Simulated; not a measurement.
# Os3N4: what a guessed cell relaxes into, part 2 of 2

The task: take a trial cell of Os3N4 to zero force and stress.

DFT PBE, scalar-relativistic, plane waves, PAW. Earlier steps stand in the parts before.

### 4 Full relaxation

The end of the coarse run is made exact in the group found at a tolerance of 0.06 Å and reduced to its primitive cell. The moments had died out, so spin is switched off.

Input file input.yaml:

```yaml
crystal:
  lattice:
    - [4.1955216185, 0.0, 0.0]
    - [0.0, 4.1955216185, 0.0]
    - [0.0, 0.0, 4.1955216185]
  atoms:
    - { symbol: Os, position: [0.5, 0.5, 0.0] }
    - { symbol: Os, position: [0.0, 0.5, 0.5] }
    - { symbol: Os, position: [0.5, 0.0, 0.5] }
    - { symbol: "N", position: [0.5, 0.5, 0.5] }
    - { symbol: "N", position: [0.5, 0.0, 0.0] }
    - { symbol: "N", position: [0.0, 0.5, 0.0] }
    - { symbol: "N", position: [0.0, 0.0, 0.5] }
basis:
  ecutwfc: 420
kpoints:
  mp_grid: { grid: [10, 10, 10] }
hamiltonian:
  xc: pbe
scf:
  occupations: { method: gaussian, width: 0.1 }
output:
  forces: true
  stress: true
  eigenvalues: true
relax:
  adjacent_minimum: "off"
  f_tol: 0.01
  max_steps: 80
  cell: { stress_tol: 0.05 }
```

Started as:

```bash
$ dft run input.yaml --threads 1 --pin off --max-ram 2048MiB --backend cpu --events-out ev --progress --plain --runs-dir out
```

Output:

```text
Warning: RAYON_NUM_THREADS=1 ignored (pool sized by the plan → 1); use --threads N
Engine: dft, aarch64-unknown-linux-gnu
Pseudopotentials: kind: paw
Pseudopotential: Os, paw, valence charge 16, recommended cutoff 420 eV (normal), Os.paw
Pseudopotential: N, paw, valence charge 5, recommended cutoff 420 eV (normal), N.paw
Functional definition: PBE
  parameter kappa = 0.804
  parameter beta = 0.06672455060314922
  exchange = pbe_x(kappa = kappa, mu = beta*pi^2/3)
  correlation = pbe_c(beta = beta)
Crystal: 7 atoms, lattice volume = 73.851 Å³
Basis set: ecut = 420 eV, 1419 PW (Γ), exchange–correlation on 60×60×60 points (8 copies of the dense FFT grid, shifted against one another)
Bands: 41, of which v1, the nominal top of the filled ones, is band 34 counted from 1 (33 counted from 0)
Symmetry: 48 space group operations
Space group: Pm-3m (ITA 221), of the structure as read, at distance tolerance 4.2e-5 Å
k-points: 56 of 1000
Non-local potential: Os, projectors of the file, l = 0: 3, l = 1: 2, l = 2: 2, l = 3: 1
Non-local potential: N, projectors of the file, l = 0: 2, l = 1: 2, l = 2: 1
PAW form: soft (Blöchl's): semilocal exchange-correlation on the pseudo side does not see the compensation charge
PAW one-centre angular grid: Os, 590 points (default); XC on 64 Gauss nodes
PAW one-centre angular grid: N, 110 points (default); XC on 64 Gauss nodes
Initial density: superposition of atomic densities (neutral atoms: chi_scale 0, normalization atom), corrected by the library's trained network
Initial wavefunctions: pseudopotential atomic-orbital guess
Functional: x = pbe(κ = 0.804, μ = 0.2195149727645171), c = pbe(β = 0.06672455060314922)
SCF iter   1: F=—  HF=-35680.981705 eV  |F-HF|=—  |Δ(HF+E_count)|=         —  Δρ=9.74e-3  dr2=8.74e-2  ethr=1.77e-3  ⟨swp⟩=6.3  Hψ=8621  notcnv=0
preconditioner: auto → LDOS  [metal: Δε(μ)=0.020 eV  Ē_g=8.526 eV  σ=0.100 eV  W_gap=0.11  n_scr=26 (ndim 8)  ℏωp=28.7 eV  f_vac=0.023  D(μ)=8.27/eV (n_scr^D=122)  β→1.0]
SCF iter   2: F=—  HF=-35680.975781 eV  |F-HF|=—  |Δ(HF+E_count)|=   5.92e-3  Δρ=2.88e-3  dr2=5.71e-3  ethr=1.29e-4  ⟨swp⟩=2.4  Hψ=3715  notcnv=0  defer=1
SCF iter   3: F=—  HF=-35680.975317 eV  |F-HF|=—  |Δ(HF+E_count)|=   4.64e-4  Δρ=1.29e-3  dr2=8.30e-4  ethr=8.40e-6  ⟨swp⟩=2.4  Hψ=3855  notcnv=0  defer=1
SCF iter   4: F=—  HF=-35680.975057 eV  |F-HF|=—  |Δ(HF+E_count)|=   2.61e-4  Δρ=2.39e-4  dr2=4.54e-5  ethr=1.22e-6  ⟨swp⟩=2.1  Hψ=3678  notcnv=0  defer=1
SCF iter   5: F=—  HF=-35680.975211 eV  |F-HF|=—  |Δ(HF+E_count)|=   1.54e-4  Δρ=6.80e-5  dr2=3.62e-6  ethr=6.67e-8  ⟨swp⟩=2.1  Hψ=3241  notcnv=0  defer=1
SCF iter   6: F=—  HF=-35680.975210 eV  |F-HF|=—  |Δ(HF+E_count)|=   2.47e-7  Δρ=1.50e-5  dr2=2.50e-7  ethr=5.32e-9  ⟨swp⟩=2.0  Hψ=3470  notcnv=0  defer=1
SCF iter   7: F=-35680.975210 eV  HF=-35680.975210 eV  |F-HF|=7.83e-9  |Δ(HF+E_count)|=   4.12e-8  Δρ=4.43e-6  dr2=1.27e-8  ethr=1.47e-10  ⟨swp⟩=8.0  Hψ=8865  notcnv=0
SCF 1 converged in 7 iterations: F = -35680.975210 eV  dr2 = 1.27e-8
relax step   1: F+E_penalty+E_count = -35680.97521028 eV  Δ(F+E_penalty+E_count) = +0.000e0 eV  max|allowed force component| = 4.542e-29 eV/Å  Δτ_max = 0.0000 Å  P = +0.657 GPa  Ω = 73.851 Å³  (7 SCF iters, dr2 threshold 1.00e-7 eV, accepted)
Crystal: 7 atoms, lattice volume = 74.020 Å³
Initial density: handed on by an earlier stage of this run
Initial wavefunctions: those handed on with the density
iter 1 solved again at ethr=4.12e-7 eV; its pass at ethr=3.10e-3 eV (dr2=2.80e-4 eV) is discarded
SCF iter   1: F=—  HF=-35680.974821 eV  |F-HF|=—  |Δ(HF+E_count)|=         —  Δρ=5.72e-4  dr2=2.64e-4  ethr=4.12e-7  ⟨swp⟩=2.5  Hψ=10581  notcnv=0
preconditioner: auto → LDOS  [metal: Δε(μ)=0.007 eV  Ē_g=8.485 eV  σ=0.100 eV  W_gap=0.04  n_scr=26 (ndim 8)  ℏωp=28.6 eV  f_vac=0.026  D(μ)=8.23/eV (n_scr^D=92)  β→1.0]
SCF iter   2: F=—  HF=-35680.974935 eV  |F-HF|=—  |Δ(HF+E_count)|=   1.14e-4  Δρ=1.74e-4  dr2=1.70e-5  ethr=3.88e-7  ⟨swp⟩=2.0  Hψ=3396  notcnv=0
SCF iter   3: F=—  HF=-35680.974933 eV  |F-HF|=—  |Δ(HF+E_count)|=   1.69e-6  Δρ=6.72e-5  dr2=3.05e-6  ethr=2.50e-8  ⟨swp⟩=2.0  Hψ=3341  notcnv=0
SCF iter   4: F=-35680.974932 eV  HF=-35680.974932 eV  |F-HF|=1.31e-7  |Δ(HF+E_count)|=   6.69e-7  Δρ=1.43e-5  dr2=1.54e-7  ethr=1.03e-9  ⟨swp⟩=5.9  Hψ=9333  notcnv=0
SCF 2 converged in 4 iterations: F = -35680.974932 eV  dr2 = 1.54e-7
relax step   2: F+E_penalty+E_count = -35680.97493234 eV  Δ(F+E_penalty+E_count) = +2.779e-4 eV  max|allowed force component| = 9.241e-29 eV/Å  Δτ_max = 0.0000 Å  P = -0.085 GPa  Ω = 74.020 Å³  energy of the carried Pulay correction = -5.767e-4 eV  (4 SCF iters, dr2 threshold 7.00e-7 eV, accepted)
Crystal: 7 atoms, lattice volume = 74.000 Å³
iter 1 solved again at ethr=3.43e-9 eV; its pass at ethr=3.10e-3 eV (dr2=2.34e-6 eV) is discarded
SCF iter   1: F=—  HF=-35680.974844 eV  |F-HF|=—  |Δ(HF+E_count)|=         —  Δρ=5.40e-5  dr2=2.20e-6  ethr=3.43e-9  ⟨swp⟩=2.0  Hψ=10528  notcnv=0
preconditioner: auto → LDOS  [metal: Δε(μ)=0.005 eV  Ē_g=8.489 eV  σ=0.100 eV  W_gap=0.03  n_scr=26 (ndim 8)  ℏωp=28.6 eV  f_vac=0.026  D(μ)=8.22/eV (n_scr^D=92)  β→1.0]
SCF iter   2: F=—  HF=-35680.975004 eV  |F-HF|=—  |Δ(HF+E_count)|=   1.60e-4  Δρ=2.08e-5  dr2=2.88e-7  ethr=3.23e-9  ⟨swp⟩=2.0  Hψ=3568  notcnv=0
SCF iter   3: F=—  HF=-35680.975004 eV  |F-HF|=—  |Δ(HF+E_count)|=   2.09e-8  Δρ=7.95e-6  dr2=3.95e-8  ethr=4.23e-10  ⟨swp⟩=2.3  Hψ=3690  notcnv=0
SCF iter   4: F=-35680.975004 eV  HF=-35680.975004 eV  |F-HF|=1.08e-9  |Δ(HF+E_count)|=   9.04e-9  Δρ=1.87e-6  dr2=1.69e-9  ethr=2.69e-11  ⟨swp⟩=4.6  Hψ=7761  notcnv=0
SCF 3 converged in 4 iterations: F = -35680.975004 eV  dr2 = 1.69e-9
relax step   3: F+E_penalty+E_count = -35680.97500422 eV  Δ(F+E_penalty+E_count) = -7.188e-5 eV  max|allowed force component| = 1.786e-29 eV/Å  Δτ_max = 0.0000 Å  P = -0.001 GPa  Ω = 74.000 Å³  energy of the carried Pulay correction = -5.102e-4 eV  (4 SCF iters, dr2 threshold 1.83e-8 eV, accepted)
Initial wavefunctions: pseudopotential atomic-orbital guess (no wavefunctions were taken with the density)
iter 1 solved again at ethr=8.63e-8 eV; its pass at ethr=3.10e-3 eV (dr2=5.87e-5 eV) is discarded
SCF iter   1: F=—  HF=-35680.975219 eV  |F-HF|=—  |Δ(HF+E_count)|=         —  Δρ=1.27e-5  dr2=4.58e-8  ethr=8.63e-8  ⟨swp⟩=4.2  Hψ=15933  notcnv=0
SCF iter   2: F=—  HF=-35680.975384 eV  |F-HF|=—  |Δ(HF+E_count)|=   1.65e-4  Δρ=9.90e-6  dr2=3.47e-8  ethr=6.73e-11  ⟨swp⟩=3.0  Hψ=5421  notcnv=0
SCF iter   3: F=—  HF=-35680.975384 eV  |F-HF|=—  |Δ(HF+E_count)|=   1.70e-9  Δρ=4.67e-6  dr2=9.99e-9  ethr=5.10e-11  ⟨swp⟩=1.0  Hψ=2296  notcnv=0
SCF iter   4: F=—  HF=-35680.975384 eV  |F-HF|=—  |Δ(HF+E_count)|=  8.80e-10  Δρ=1.35e-6  dr2=1.10e-9  ethr=1.47e-11  ⟨swp⟩=2.1  Hψ=2999  notcnv=0
SCF iter   5: F=-35680.975384 eV  HF=-35680.975384 eV  |F-HF|=4.37e-11  |Δ(HF+E_count)|=  2.18e-11  Δρ=3.15e-7  dr2=5.72e-11  ethr=1.00e-12  ⟨swp⟩=4.2  Hψ=9964  notcnv=0
SCF 4 converged in 5 iterations: F = -35680.975384 eV  dr2 = 5.72e-11
relax step   4: F+E_penalty+E_count = -35680.97538403 eV  Δ(F+E_penalty+E_count) = -3.798e-4 eV  max|allowed force component| = 3.497e-29 eV/Å  Δτ_max = 0.0000 Å  P = +0.009 GPa  Ω = 74.000 Å³  stress off target by 8.66e-3 GPa  SCF on the basis re-selected at this cell (its energy is not comparable with the rows above)  (5 SCF iters)
basis re-selected at this cell: Δ(F+E_penalty+E_count) = -3.798e-4 eV, ΔP = +0.010 GPa vs the last step (what re-selecting the basis moved, of the pressure what is left beyond the Pulay correction that the steps carried, after the strain that the cell walked since its last selection, with what the two solves' SCF thresholds leave and, on support functions, any second-order correction that the steps lacked; it is no measure of the basis error at this ecutwfc). This SCF's stress stands 8.66e-3 GPa from its target on what of the cell is left free (relax.cell.stress_tol is 5.00e-2 GPa) and its largest allowed force component is 3.50e-29 eV/Å (relax.f_tol is 1.00e-2 eV/Å): within both
SCF converged after 5 iterations
Free energy (F): -35680.975384 eV
Harris-Foulkes:  -35680.975384 eV  (|F-HF|=4.37e-11)
Internal energy: -35680.934305 eV  (E = F + TS)
E sigma→0 (E₀):  -35680.954844 eV
Entropy (-TS):   -0.041079 eV (-5.868 meV/atom)
Fermi energy:    18.656946 eV
--- Per-component energies (eV) ---
  E_band       = -398.001338
  E_kinetic    = 2210.111284
  E_local      = -4137.383754  (includes V_loc(G=0)·N_el)
  E_nonlocal   = 175.778332
  E_hartree    = 1604.072627
  E_xc         = -1035.427406
  E_vxc        = -1151.123506  (∫ρ·V_xc dr)
  E_paw        = -27543.468291  (= ΣΔE_a)
  E_vpaw       = -703.529042  (= ΣTr[D̂ρ^β])
  E_aug_tail   = -0.000013  (compensation charges beyond the density's cutoff)
  E_ewald      = -6954.617084
  E_smearing   = -0.041079  (= −TS)
  E_closure    = 0.000000  (closes the sum)
  Σ components = -35680.975384   (vs F -35680.975384, Δ=0.00e0)
--- Forces (eV/Å), atoms counted from 1 ---
  atom   1  Os    -0.00000000     0.00000000     0.00000000
  atom   2  Os    -0.00000000    -0.00000000     0.00000000
  atom   3  Os     0.00000000     0.00000000     0.00000000
  atom   4  N     -0.00000000     0.00000000    -0.00000000
  atom   5  N     -0.00000000     0.00000000    -0.00000000
  atom   6  N     -0.00000000     0.00000000     0.00000000
  atom   7  N      0.00000000    -0.00000000    -0.00000000
  max |Σ_I F_I| component: 1.47e-29 eV/Å
--- Stress (GPa, compression-positive) ---
        0.008663       0.000000       0.000000
        0.000000       0.008663       0.000000
        0.000000       0.000000       0.008663
  P = ⅓ Tr σ = 0.0087 GPa (0.087 kbar)
--- Band table (eV; the first three rows and the last of 56) ---
  k-point 0: bands = ["-68.7132", "-68.6838", "-68.6838", "-28.3476", "-28.3476", "-28.3476", "-28.1310", "-28.1310", "-28.1310", "-28.0424", "-28.0424", "-28.0424", "-0.2610", "1.7699", "2.7542", "2.7542", "12.1636", "12.1636", "12.1636", "12.8359", "12.8359", "12.8359", "14.8431", "14.8431", "14.8431", "15.2444", "15.2444", "15.2444", "16.4476", "16.4476", "16.4476", "16.7517", "16.7517", "16.9119", "16.9119", "16.9119", "17.9341", "19.0879", "19.0879", "19.0879", "20.2276"]
  k-point 1: bands = ["-68.7126", "-68.6844", "-68.6838", "-28.3436", "-28.3436", "-28.3410", "-28.1321", "-28.1321", "-28.1315", "-28.0504", "-28.0454", "-28.0454", "-0.1941", "1.8203", "2.7509", "2.8202", "11.8899", "12.1163", "12.1163", "12.7344", "12.7344", "12.8608", "14.1147", "14.6160", "14.9712", "14.9712", "15.3140", "15.3140", "16.0444", "16.0444", "16.3987", "16.4212", "16.7998", "17.3967", "17.3967", "17.7851", "18.2989", "19.0883", "19.0973", "19.0973", "20.3288"]
  k-point 2: bands = ["-68.7107", "-68.6862", "-68.6838", "-28.3325", "-28.3325", "-28.3217", "-28.1355", "-28.1355", "-28.1327", "-28.0735", "-28.0533", "-28.0533", "-0.0099", "1.9580", "2.7378", "3.0022", "11.2320", "11.9920", "11.9920", "12.5368", "12.5368", "12.8926", "12.9287", "13.4696", "15.0005", "15.0005", "15.5459", "15.5459", "15.8145", "15.8145", "16.1396", "16.2687", "16.8554", "18.0601", "18.0601", "18.7586", "18.8400", "19.0894", "19.0935", "19.0935", "20.6047"]
  k-point 55: bands = ["-68.6936", "-68.6936", "-68.6936", "-28.5106", "-28.2946", "-28.2946", "-28.2946", "-28.0769", "-28.0769", "-28.0163", "-28.0163", "-28.0163", "2.2258", "4.0140", "4.0140", "4.0140", "8.1497", "8.1497", "8.1497", "10.3683", "10.7671", "10.7671", "10.7671", "11.0276", "11.0276", "11.0276", "15.5132", "15.5132", "17.9606", "17.9606", "17.9606", "18.8326", "18.8326", "18.8326", "19.9418", "19.9418", "20.2873", "24.3030", "24.6228", "24.6228", "24.6228"]
--- Relaxed structure (3 steps of the walk, 3 accepted, 1 SCFs on fresh bases) ---
  F+E_penalty+E_count = -35680.97538403 eV   max|allowed force component| = 3.497e-29 eV/Å   (the final SCF, on the basis selected at the relaxed cell)
  cell:  # Å, volume = 74.0001 Å³
    - [4.198339117735446, -4.089466480220683e-34, 2.407412430484045e-35]
    - [-4.089466480220683e-34, 4.198339117735446, 0.0]
    - [2.407412430484045e-35, 0.0, 4.198339117735446]
  atoms:
    - { symbol: Os, position: [0.5, 0.5, -6.937749771651083e-39] }
    - { symbol: Os, position: [4.616271965088844e-38, 0.5, 0.5] }
    - { symbol: Os, position: [0.5, -1.334182591570125e-39, 0.5] }
    - { symbol: N, position: [0.5, 0.5, 0.5] }
    - { symbol: N, position: [0.5, -1.2541316902034655e-38, 5.336730590904992e-40] }
    - { symbol: N, position: [4.6162719629581825e-38, 0.5, -6.93774977513057e-39] }
    - { symbol: N, position: [1.6277028282610727e-38, -1.0673461137817054e-38, 0.5] }
```

Wall time 38 s (1 thread of Arm Neoverse V1, shared host); peak memory 0.41 GiB.

Relaxation path:

```
step  E - E(step 1) (eV/cell)  largest force component (eV/Å)  pressure (GPa)  volume (Å³)
   1                   0.0000                          0.0000            0.66        73.85
   2                   0.0003                          0.0000           -0.09        74.02
   3                   0.0002                          0.0000            0.00        74.00
   4                  -0.0002                          0.0000            0.01        74.00
```

Step 1 is the start. Step 4 repeats the geometry before it on a plane-wave basis chosen anew for that cell, so its energy need not be comparable with the rows above.

|  | before | after | change |
| --- | --- | --- | --- |
| a (Å) | 4.196 | 4.198 | +0.1 % |
| b (Å) | 4.196 | 4.198 | +0.1 % |
| c (Å) | 4.196 | 4.198 | +0.1 % |
| volume (Å³/atom) | 10.55 | 10.57 | +0.2 % |
| shortest distance (Å) | 2.098 | 2.099 | +0.1 % |
| space group (0.01 Å) | Pm-3m | Pm-3m | same |

Forces and stress were held to the start's 48 operations: a distortion of lower symmetry was not tested.

### 5 Variant: mixing.algorithm msr1, mixing.beta 0.1, mixing.ndim 8

input.yaml: that of step 4 with these lines changed.

```diff
@@ -2,5 +2,5 @@
   lattice:
-    - [4.1955216185, 0.0, 0.0]
-    - [0.0, 4.1955216185, 0.0]
-    - [0.0, 0.0, 4.1955216185]
+    - [4.1983391177, 0.0, 0.0]
+    - [0.0, 4.1983391177, 0.0]
+    - [0.0, 0.0, 4.1983391177]
   atoms:
@@ -21,10 +21,6 @@
   occupations: { method: gaussian, width: 0.1 }
+  mixing: { algorithm: msr1, beta: 0.1, ndim: 8 }
 output:
   forces: true
+  eigenvalues: true
   stress: true
-  eigenvalues: true
-relax:
-  adjacent_minimum: "off"
-  f_tol: 0.01
-  max_steps: 80
-  cell: { stress_tol: 0.05 }
```

Started as:

```bash
$ dft run input.yaml --threads 1 --pin off --max-ram 2048MiB --backend cpu --events-out ev --progress --plain --runs-dir out
```

Output, shortened:

```text
Warning: RAYON_NUM_THREADS=1 ignored (pool sized by the plan → 1); use --threads N
[...]
Pseudopotentials: kind: paw
Pseudopotential: Os, paw, valence charge 16, recommended cutoff 420 eV (normal), Os.paw
Pseudopotential: N, paw, valence charge 5, recommended cutoff 420 eV (normal), N.paw
Functional definition: PBE
[...]
Crystal: 7 atoms, lattice volume = 74.000 Å³
[...]
  atom   4  N      0.00000000    -0.00000000    -0.00000000
  atom   5  N      0.00000000    -0.00000000     0.00000000
  atom   6  N      0.00000000    -0.00000000     0.00000000
  atom   7  N      0.00000000     0.00000000    -0.00000000
[...]
--- Stress (GPa, compression-positive) ---
        0.008253      -0.000000       0.000000
        0.000000       0.008253      -0.000000
        0.000000      -0.000000       0.008253
  P = ⅓ Tr σ = 0.0083 GPa (0.083 kbar)
--- Band table (eV; the first three rows and the last of 56) ---
[...]
```

Run time: 8.5 s. Hardware: 1 thread of Arm Neoverse V1, shared host; peak memory 0.39 GiB.

| run | ending | energy change | pressure (GPa) | gap (eV) | force (eV/Å) | cycles | time |
| --- | --- | --- | --- | --- | --- | --- | --- |
| step 4 | converged | 0 | 0.0 | 0.00 | 0.00 | - | 38 s |
| variant | converged | 0.0 meV/atom | 0.0 | 0.00 | 0.00 | 7 | 8.5 s |

The changed mixing doesn't alter the result here (within 0.5 meV/atom).

### 6 Summary of results

What follows sums up all 2 parts. Changes of volume or cell count from the first structure of part 1.

| quantity | value |
| --- | --- |
| symmetry at the end (tolerance 0.05 Å) | space group Pm-3m (No. 221) |
| conventional cell | a = 4.198 Å, b = 4.198 Å, c = 4.198 Å, α = 90.00°, β = 90.00°, γ = 90.00° |
| volume | 10.57 Å³/atom |
| energy over the elements (uncorrected; H, N, O, F and Cl as molecules) | +1.25 eV/atom |
| gap on the mesh | none (metal) |

The space group Pm-3m (No. 221) is kept, and the volume per atom grows by 6.5 % from the first guess. The formation energy is positive, so the separate elements lie lower. No finished test with a distortion of lower symmetry is shown, so the end may be a saddle point. Spin-orbit coupling is left out for Os. Other magnetic orders were not searched.
